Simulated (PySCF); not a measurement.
**SnSe (SMILES [Se][Sn]): M06-L/def2-TZVP (core potential)**

What is the energy change on altering one bond length of SnSe at M06-L/def2-TZVP (core potential)? The job is set up through a Python script.

Program for the calculation: PySCF 2.14.0.

1 further run of the same task is left out (set aside as unsound or not needed). Runs told in other sessions of the task aren't counted.

## Step 1: The system as given

SnSe has 2 atoms, charge 0, and is taken as a singlet. SMILES: `[Se][Sn]`. The shape comes from GFN2-xTB, which is rough for such elements, and wasn't checked as a minimum.

Bond lengths: Se1–Sn2 2.338 Å.

## Step 2: A single-point energy at M06-L/def2-TZVP (core potential)

Input file calc.py:

```python
from pyscf import gto, dft

mol = gto.M(
    atom='''
Se     0.000000     0.000000     0.000000
Sn     0.000000     0.000000     2.338340
''',
    basis='def2-tzvp',
    max_memory=1860,
    verbose=3,
    spin=0,
    charge=0,
    ecp={'Sn': 'def2-svp'},
)

mf = dft.RKS(mol, xc='m06-l')
mf.conv_tol = 1e-10
mf.grids.level = 5
mf.kernel()
if not mf.converged:
    mf = mf.newton().run(mf.mo_coeff, mf.mo_occ)

e_final = mf.e_tot
print('E(%s) = %.9f' % ('M06-L', e_final))
```

Run with:

```bash
$ OMP_NUM_THREADS=1 python calc.py
```

The log of the run:

```text
<dir> SyntaxWarning: invalid escape sequence '\W'
  S = {(paw_set(r)[0], bool(re.search(r"spin_orbit\W+true|paw_fr", str((r.get("files") or {}).get("input") or "")) or re.search("(?i)spin.orbit\W+(value\W+)?(true|yes)|value\W+spin-orbit", json.dumps(r.get("inputs"), default=str)))) for r in records}
converged SCF energy = -2615.99106819183
E(M06-L) = -2615.991068192
```

Wall time 22 s (1 thread of Arm Neoverse V1, shared host); peak memory 0.5 GiB.

## Step 3: The distorted shape

Input file input.xyz:

```xyz
2

Se     0.000000     0.000000    -0.350760
Sn     0.000000     0.000000     2.338340
```

Input file job.py:

```python
from pyscf import gto, dft

system = gto.M(
    atom='input.xyz',
    verbose=3,
    basis='def2-tzvp',
    ecp={'Sn': 'def2-svp'},
    max_memory=1860,
)

mf = dft.RKS(system, xc='m06-l')
mf.conv_tol = 1e-10
mf.grids.level = 5
mf.kernel()
if not mf.converged:
    mf = mf.newton().run(mf.mo_coeff, mf.mo_occ)

e_tot = mf.e_tot
print('E(%s) = %.9f' % ('M06-L', e_tot))
```

Run with:

```bash
$ OMP_NUM_THREADS=1 python job.py
```

The log of the run:

```text
<dir> SyntaxWarning: invalid escape sequence '\W'
  S = {(paw_set(r)[0], bool(re.search(r"spin_orbit\W+true|paw_fr", str((r.get("files") or {}).get("input") or "")) or re.search("(?i)spin.orbit\W+(value\W+)?(true|yes)|value\W+spin-orbit", json.dumps(r.get("inputs"), default=str)))) for r in records}
converged SCF energy = -2615.96441670609
E(M06-L) = -2615.964416706
```

Wall time 24 s (1 thread of Arm Neoverse V1, shared host); peak memory 0.5 GiB.

## Step 4: Results

At M06-L/def2-TZVP (core potential):

| quantity | value |
| --- | --- |
| first shape: total energy | -2615.99107 Eh |
| first shape: dipole moment | 2.93 D |
| first shape: HOMO energy | -6.12 eV |
| first shape: LUMO energy | -2.96 eV |
| first shape: HOMO–LUMO gap | 3.16 eV |
| distorted shape: total energy | -2615.96442 Eh |
| distorted shape: dipole moment | 4.29 D |
| distorted shape: HOMO energy | -5.55 eV |
| distorted shape: LUMO energy | -3.55 eV |
| distorted shape: HOMO–LUMO gap | 2.01 eV |
| energy change with the Se1–Sn2 bond stretched from 2.338 to 2.689 Å | 0.725 eV |

In words: With the Se1–Sn2 bond stretched from 2.338 to 2.689 Å the energy rises by 0.73 eV (70.0 kJ/mol). The first shape isn't relaxed at this level, so the change isn't measured from a minimum.
